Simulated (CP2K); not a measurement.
# GFN2-xTB run of C2H3AlF2 (SMILES C=[CH][Al]([F])[F])

Aim: the energy change on altering one bond length of C2H3AlF2 at GFN2-xTB, from 2 runs. 

Program for the calculation: CP2K 2026.2.

3 further runs of the same task are left out: 3 set aside as unsound or not needed. Runs told in other sessions of the task aren't counted.

### Step 1. The structure to begin with

The species is C2H3AlF2 (8 atoms), meant as a singlet with charge 0. SMILES: `C=[CH][Al]([F])[F]`. Geometry: relaxed at PBE0-D4/def2-TZVP.

Bond lengths: C1–C2 1.335 Å, C2–Al3 1.916 Å, Al3–F4 1.642 Å, Al3–F5 1.643 Å, C1–H6 1.087 Å, C1–H7 1.088 Å, C2–H8 1.089 Å. Angles: C1–C2–Al3 120.5°, C2–Al3–F4 122.8°, C2–Al3–F5 119.7°, F4–Al3–F5 117.5°, C1–C2–H8 117.7°, Al3–C2–H8 121.8°, C2–C1–H6 122.1°, C2–C1–H7 122.3°, H6–C1–H7 115.6°.

### Step 2. The energy at GFN2-xTB

calc.inp reads:

```
&GLOBAL
 PROJECT calc
 RUN_TYPE ENERGY
 PRINT_LEVEL MEDIUM
&END GLOBAL

&FORCE_EVAL
 METHOD Quickstep
 &DFT
  CHARGE 0
  MULTIPLICITY 1
  &QS
   METHOD XTB
   EPS_DEFAULT 1.0E-10
   &XTB
    GFN_TYPE TBLITE
    &TBLITE
     METHOD GFN2
    &END TBLITE
    CHECK_ATOMIC_CHARGES F
   &END XTB
  &END QS
  &POISSON
   PERIODIC NONE
   POISSON_SOLVER ANALYTIC
  &END POISSON
  &SCF
   SCF_GUESS ATOMIC
   EPS_SCF 1.0E-06
   MAX_SCF 150
   ADDED_MOS 8
   &DIAGONALIZATION
    ALGORITHM STANDARD
   &END DIAGONALIZATION
   &MIXING
    METHOD DIRECT_P_MIXING
    ALPHA 0.4
   &END MIXING
   &SMEAR ON
    METHOD FERMI_DIRAC
    ELECTRONIC_TEMPERATURE [K] 300
   &END SMEAR
  &END SCF
  &PRINT
   &MOMENTS
    PERIODIC F
    REFERENCE COM
    MAX_MOMENT 1
   &END MOMENTS
   &MO ON
    ENERGIES T
    OCCUPATION_NUMBERS T
    NDIGITS 6
    &EACH
     QS_SCF 0
    &END EACH
    ADD_LAST NUMERIC
   &END MO
   &HIRSHFELD OFF
   &END HIRSHFELD
  &END PRINT
 &END DFT
 &SUBSYS
  &CELL
   ABC [angstrom] 18.1 19.2 21
   PERIODIC NONE
  &END CELL
  &COORD
   UNIT bohr
   C      0.8414950     0.0024566     2.5016194
   C     -0.4312355    -1.0760101     0.6096256
   Al    -0.5302572     0.4750771    -2.6605454
   F     -2.0607463    -0.7594809    -5.0603086
   F      0.9630044     3.1554647    -3.1375123
   H      1.8543882     1.7738859     2.2646478
   H      0.9346585    -0.8292118     4.3796293
   H     -1.3972635    -2.8500849     0.9979644
  &END COORD
  &TOPOLOGY
   &CENTER_COORDINATES
   &END CENTER_COORDINATES
  &END TOPOLOGY
 &END SUBSYS
&END FORCE_EVAL
```

Run with:

```bash
OMP_NUM_THREADS=1 cp2k.psmp -i calc.inp -o calc.out
```

Log:

```text
CP2K| version string:                                       CP2K version 2026.2
[...]
 GLOBAL| Method name                                                        CP2K
[...]
 GLOBAL| Run type                                                         ENERGY
[...]
                             - Atoms:                                          8
[...]
                             - Spherical basis functions:                     28
[...]
 Number of electrons:                                                         28
[...]
  *** SCF run converged in    17 steps ***
[...]
  Fermi energy:                                                -0.29552199728727
[...]
 TB_DIPOLE| Moment [Debye]          0.23936972      -1.04642599       2.74176167
 TB_DIPOLE| Derivative [a.u.]       0.00000000       0.00000000       0.00000000
[...]
 ENERGY| Total FORCE_EVAL ( QS ) energy [hartree]            -16.465573091628862
[...]
```

Run time: 0.9 s. Hardware: 1 thread of Intel Xeon 6975P-C (Granite Rapids), shared host; peak memory 0.26 GiB.

### Step 3. The distorted shape

qs.inp reads:

```
&GLOBAL
  PROJECT qs
  RUN_TYPE ENERGY
  PRINT_LEVEL MEDIUM
&END GLOBAL

&FORCE_EVAL
  METHOD Quickstep
  &DFT
    &QS
      METHOD XTB
      EPS_DEFAULT 1.0E-10
      &XTB
        GFN_TYPE TBLITE
        &TBLITE
          METHOD GFN2
        &END TBLITE
        CHECK_ATOMIC_CHARGES F
      &END XTB
    &END QS
    &POISSON
      PERIODIC NONE
      POISSON_SOLVER ANALYTIC
    &END POISSON
    &SCF
      SCF_GUESS ATOMIC
      EPS_SCF 1.0E-06
      MAX_SCF 150
      ADDED_MOS 8
      &DIAGONALIZATION
        ALGORITHM STANDARD
      &END DIAGONALIZATION
      &MIXING
        METHOD DIRECT_P_MIXING
        ALPHA 0.4
      &END MIXING
      &SMEAR ON
        METHOD FERMI_DIRAC
        ELECTRONIC_TEMPERATURE [K] 300
      &END SMEAR
    &END SCF
    &PRINT
      &MOMENTS
        PERIODIC F
        REFERENCE COM
        MAX_MOMENT 1
      &END MOMENTS
      &MO ON
        ENERGIES T
        OCCUPATION_NUMBERS T
        NDIGITS 6
        &EACH
          QS_SCF 0
        &END EACH
        ADD_LAST NUMERIC
      &END MO
      &HIRSHFELD OFF
      &END HIRSHFELD
    &END PRINT
  &END DFT
  &SUBSYS
    &CELL
      ABC 18.3 19.2 21
      PERIODIC NONE
    &END CELL
    &COORD
      UNIT bohr
      C      0.3350654    -0.8832296     2.6201015
      C     -0.9376651    -1.9616963     0.7281077
      Al    -1.0366867    -0.4106091    -2.5420634
      F     -2.5671759    -1.6451672    -4.9418266
      F      0.4565748     2.2697784    -3.0190302
      H      1.8543882     1.7738859     2.2646478
      H      0.4282289    -1.7148981     4.4981113
      H     -1.9036931    -3.7357712     1.1164464
    &END COORD
    &TOPOLOGY
      &CENTER_COORDINATES
      &END CENTER_COORDINATES
    &END TOPOLOGY
  &END SUBSYS
&END FORCE_EVAL
```

Run with:

```bash
OMP_NUM_THREADS=1 cp2k.psmp -i qs.inp > qs.out 2>&1
```

Log:

```text
CP2K| version string:                                       CP2K version 2026.2
[...]
 GLOBAL| Method name                                                        CP2K
[...]
 GLOBAL| Run type                                                         ENERGY
[...]
                             - Atoms:                                          8
[...]
                             - Spherical basis functions:                     28
[...]
 Number of electrons:                                                         28
[...]
  *** SCF run converged in    15 steps ***
[...]
  Fermi energy:                                                -0.29521912499147
[...]
 TB_DIPOLE| Moment [Debye]         -0.01203825      -1.44587292       2.72373313
 TB_DIPOLE| Derivative [a.u.]       0.00000000       0.00000000       0.00000000
[...]
 ENERGY| Total FORCE_EVAL ( QS ) energy [hartree]            -16.396167600582807
[...]
```

It took 0.86 s on 1 thread of Intel Xeon 6975P-C (Granite Rapids), shared host; peak memory 0.26 GiB.

### Step 4. Summary of results

Level: GFN2-xTB.

| quantity | value |
| --- | --- |
| first shape: total energy | -16.46557 Eh |
| first shape: dipole moment (from atomic charges alone) | 2.94 D |
| first shape: HOMO energy | -11.52 eV |
| first shape: LUMO energy | -7.15 eV |
| first shape: HOMO–LUMO gap | 4.38 eV |
| first shape: dispersion energy | -9.12 kJ/mol |
| distorted shape: total energy | -16.39617 Eh |
| distorted shape: dipole moment (from atomic charges alone) | 3.08 D |
| distorted shape: HOMO energy | -11.32 eV |
| distorted shape: LUMO energy | -7.14 eV |
| distorted shape: HOMO–LUMO gap | 4.18 eV |
| distorted shape: dispersion energy | -10.11 kJ/mol |
| energy change with the C1–H6 bond stretched from 1.087 to 1.631 Å | 1.889 eV |

What this shows: With the C1–H6 bond stretched from 1.087 to 1.631 Å the energy rises by 1.89 eV (182 kJ/mol). The first shape isn't relaxed at this level, so the change isn't measured from a minimum. The dipole (first shape) comes from point charges on the atoms alone, without atomic dipoles, so it is partial. The dipole (distorted shape) comes from point charges on the atoms alone, without atomic dipoles, so it is partial.
